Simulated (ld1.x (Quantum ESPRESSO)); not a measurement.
**A TM potential for Yb, from input to tests**

Task: generate the file, and judge it by its errors in other configurations, its logarithmic derivatives, its ghosts and its cutoff.

Method: ld1.x (Quantum ESPRESSO) 7.5, PBE, scalar-relativistic.

## Step 1: Starting point

The settings as typed:

```
element                 : ytterbium (Yb, Z = 70)
type                    : norm-conserving Troullier–Martins (Kleinman–Bylander form)
frozen core             : [Xe]
valence charge          : 16
reference configuration : 4f14 5d0 6s2 6p0
partial waves           : 6s (bound): rc 3.55 bohr; 6p (bound, empty): rc 3.15 bohr; 5d (bound, empty): rc 2.65 bohr; 4f (bound): rc 0.75 bohr
local potential         : all-electron potential smoothed inside 2.70 bohr (lloc = -1)
core correction         : a·sin(br)/r model core, default radius (core density twice the valence density)
```

The nodes and maxima of the atom's own shells, from an earlier all-electron run, set the scale for the radii.

All-electron outer shells of the reference configuration (PBE, scalar-relativistic, ld1.x):

```tsv
shell	level (eV)	outermost node (bohr)	outermost maximum (bohr)
5s	-54.92	0.58	1.07
5p	-27.42	0.62	1.24
6s	-3.92	1.47	3.28
4f	-3.01	–	0.49
6p	-1.11	1.81	4.66
5d	-0.67	0.70	2.12
```

## Step 2: Generation

File Yb.in:

```
 &input
   title='Yb', zed=70., rel=1, dft='PBE', iswitch=3,
   config='[Xe] 4f14 5d0 6s2 6p0',
   nld=4, rlderiv=3.85, eminld=-2.0, emaxld=5.0, deld=0.02
 /
 &inputp
   pseudotype=2, tm=.true., lloc=-1, rcloc=2.70,
   nlcc=.true.,
   file_pseudopw='Yb.UPF', file_wfcaegen='ae.wfc', file_wfcncgen='nc.wfc', file_beta='beta', file_chi='chi'
 /
4
6S  1  0   2.00   0.00  3.55  3.55  0.0
6P  2  1   0.00   0.00  3.15  3.15  0.0
5D  3  2   0.00   0.00  2.65  2.65  0.0
4F  4  3  14.00   0.00  0.75  0.75  0.0
 &test
   configts(1)='4f14 5d0 6s2 6p0'
 /
```

Launch:

```bash
$ ld1.x < Yb.in > Yb.out
```

What the program wrote to Yb.out (without the banner and most projector matrices):

```text
     Program LD1 v.7.5
     --------------------------- All-electron run ----------------------------

     Yb
     scalar relativistic calculation

     atomic number is 70.00
     dft =PBE   lsd =0 sic =0 latt =0  beta=0.20 tr2=1.0E-14
     Exchange-correlation= PBE
                           (   1   4   3   4   0   0   0)
     mesh =1269 r(mesh) =  99.63413 a.u. xmin = -7.00 dx = 0.01250
     1 Ry =  13.60569312 eV, c = 137.03599908

     n l     nl                  e(Ry)          e(Ha)          e(eV)
     1 0     1S 1( 2.00)     -4501.4844     -2250.7422    -61245.8154
     2 0     2S 1( 2.00)      -762.6556      -381.3278    -10376.4579
     2 1     2P 1( 6.00)      -672.0889      -336.0445     -9144.2359
     3 0     3S 1( 2.00)      -171.9014       -85.9507     -2338.8370
     3 1     3P 1( 6.00)      -144.6057       -72.3028     -1967.4603
     4 0     4S 1( 2.00)       -33.8182       -16.9091      -460.1197
     4 1     4P 1( 6.00)       -24.8609       -12.4305      -338.2503
     3 2     3D 1(10.00)      -111.3992       -55.6996     -1515.6638
     5 0     5S 1( 2.00)        -4.0368        -2.0184       -54.9231
     5 1     5P 1( 6.00)        -2.0154        -1.0077       -27.4211
     4 2     4D 1(10.00)       -13.0777        -6.5388      -177.9311
     4 3     4F 1(14.00)        -0.2214        -0.1107        -3.0118
     5 2     5D 1( 0.00)        -0.0489        -0.0245        -0.6658
     6 0     6S 1( 2.00)        -0.2880        -0.1440        -3.9184
     6 1     6P 1( 0.00)        -0.0813        -0.0406        -1.1057

     final scf error:  2.3E-15 reached in  38 iterations

     Etot =  -28119.618122 Ry,  -14059.809061 Ha, -382586.894903 eV

     Ekin =   30648.268580 Ry,   15324.134290 Ha,  416990.937056 eV
     Encl =  -69224.606105 Ry,  -34612.303052 Ha, -941848.747218 eV
     Eh   =   11042.278697 Ry,    5521.139348 Ha,  150237.855324 eV
     Exc  =    -585.559294 Ry,    -292.779647 Ha,   -7966.940066 eV

     normalization and overlap integrals

     s(1S/1S) =  1.000000  <r> =   0.0197  <r2> =    0.0005  r(max) =   0.0123
     s(2S/2S) =  1.000000  <r> =   0.0833  <r2> =    0.0082  r(max) =   0.0708
     s(2P/2P) =  1.000000  <r> =   0.0741  <r2> =    0.0067  r(max) =   0.0572
     s(3S/3S) =  1.000000  <r> =   0.2167  <r2> =    0.0537  r(max) =   0.1997
     s(3P/3P) =  1.000000  <r> =   0.2162  <r2> =    0.0542  r(max) =   0.1972
     s(4S/4S) =  1.000000  <r> =   0.4879  <r2> =    0.2688  r(max) =   0.4557
     s(4P/4P) =  1.000000  <r> =   0.5182  <r2> =    0.3057  r(max) =   0.4790
     s(3D/3D) =  1.000000  <r> =   0.1961  <r2> =    0.0451  r(max) =   0.1595
     s(5S/5S) =  1.000000  <r> =   1.2082  <r2> =    1.6466  r(max) =   1.0661
     s(5P/5P) =  1.000000  <r> =   1.4508  <r2> =    2.4071  r(max) =   1.2386
     s(4D/4D) =  1.000000  <r> =   0.5600  <r2> =    0.3644  r(max) =   0.4912
     s(4F/4F) =  1.000001  <r> =   0.7913  <r2> =    0.8865  r(max) =   0.4851
     s(5D/5D) =  1.000000  <r> =   3.9147  <r2> =   20.6167  r(max) =   2.1202
     s(6S/6S) =  1.000000  <r> =   3.9257  <r2> =   17.6385  r(max) =   3.2838
     s(6P/6P) =  1.000000  <r> =   5.8547  <r2> =   39.8916  r(max) =   4.6600

     ------------------------ End of All-electron run ------------------------

     --------------------- Generating NC pseudopotential ---------------------

      Generating local potential from pseudized AE potential:
      Matching radius rcloc =   2.7000

      Local pseudo, rcloc= 2.722 Estimated cut-off energy=     3.33 Ry

      Computing core charge for nlcc:

       r > 0.60 : true rho core
       r < 0.60 : rho core = a sin(br)/r    a=  92.56  b=   4.16

      Integrated core pseudo-charge :  27.54

      Wfc   6S  rcut= 3.584  Using Troullier-Martins method

      Wfc   6P  rcut= 3.163  Using Troullier-Martins method

      Wfc   5D  rcut= 2.655  Using Troullier-Martins method

      Wfc   4F  rcut= 0.742  Using Troullier-Martins method

     ------------------- End of pseudopotential generation -------------------

     [... the all-electron block is printed once more ...]


     Computing logarithmic derivative in   3.83924
     Computing logarithmic derivative in   3.83924
     Computing the partial wave expansion
     R is outside the sphere for l=    0 j= 0.00
     R is outside the sphere for l=    1 j= 0.00
     R is outside the sphere for l=    2 j= 0.00
     R is outside the sphere for l=    3 j= 0.00

     ---------------------- Testing the pseudopotential ----------------------

     Yb
     scalar relativistic calculation

     atomic number is 70.00   valence charge is 16.00
     dft =PBE   lsd =0 sic =0 latt =0  beta=0.20 tr2=1.0E-14
     mesh =1269 r(mesh) =  99.63413 xmin = -7.00 dx = 0.01250

     n l     nl             e AE (Ry)        e PS (Ry)    De AE-PS (Ry)
     4 3     4F   1(14.00)       -0.22136       -0.22092       -0.00044
     3 2     5D   1( 0.00)       -0.04894       -0.04894       -0.00000
     1 0     6S   1( 2.00)       -0.28800       -0.28800        0.00000
     2 1     6P   1( 0.00)       -0.08127       -0.08127       -0.00000

     eps = 4.3E-15  iter = 13

     Etot =  -28119.618122 Ry,  -14059.809061 Ha, -382586.894903 eV
     Etotps =  -331.372022 Ry,    -165.686011 Ha,   -4508.546044 eV

     Ekin =     659.734015 Ry,     329.867007 Ha,    8976.138545 eV
     Encl =    -515.574145 Ry,    -257.787073 Ha,   -7014.743605 eV
     Ehrt =     252.500160 Ry,     126.250080 Ha,    3435.439690 eV
     Ecxc =    -132.487002 Ry,     -66.243501 Ha,   -1802.577488 eV
     (Ecc =     -78.786176 Ry,     -39.393088 Ha,   -1071.940535 eV)
     Epseu=    -595.545050 Ry,    -297.772525 Ha,   -8102.803186 eV

     ---------------------- End of pseudopotential test ----------------------
```

It took 2.9 s on 1 thread of Neoverse-V1, shared host. This counts the later configuration tests of the new file too.

Partial waves on a coarse radial grid (AE all-electron, PS pseudo):

```
r (bohr)    6s AE   6s PS   4f AE   4f PS
   0.178  -0.0963  0.0156  0.4362  0.2212
   0.355   0.1429  0.0318  1.0443  1.0804
   0.533   0.0389  0.0496  1.1386  1.1720
   0.710  -0.1546  0.0695  1.0010  1.0010
   0.888  -0.2440  0.0925  0.8244  0.8244
   1.065  -0.2259  0.1194  0.6681  0.6681
   1.243  -0.1421  0.1510  0.5402  0.5402
   1.420  -0.0300  0.1878  0.4392  0.4392
   1.598   0.0876  0.2302  0.3591  0.3591
   1.775   0.1965  0.2772  0.2962  0.2962
   1.953   0.2917  0.3279  0.2460  0.2460
   2.130   0.3702  0.3794  0.2061  0.2061
   2.308   0.4331  0.4293  0.1738  0.1738
   2.485   0.4810  0.4736  0.1478  0.1478
   2.662   0.5160  0.5100  0.1265  0.1265
   2.840   0.5401  0.5368  0.1090  0.1090
   3.018   0.5548  0.5535  0.0944  0.0944
   3.195   0.5614  0.5612  0.0823  0.0823
   3.373   0.5614  0.5614  0.0721  0.0721
   3.550   0.5558  0.5558  0.0634  0.0634
   3.728   0.5454  0.5454  0.0560  0.0560
   3.905   0.5313  0.5313  0.0496  0.0496
   4.083   0.5140  0.5140  0.0440  0.0440
   4.260   0.4946  0.4946  0.0391  0.0391
   4.438   0.4733  0.4733  0.0348  0.0348
   4.615   0.4509  0.4509  0.0311  0.0311
```

(Continued in part 2 of 2.)
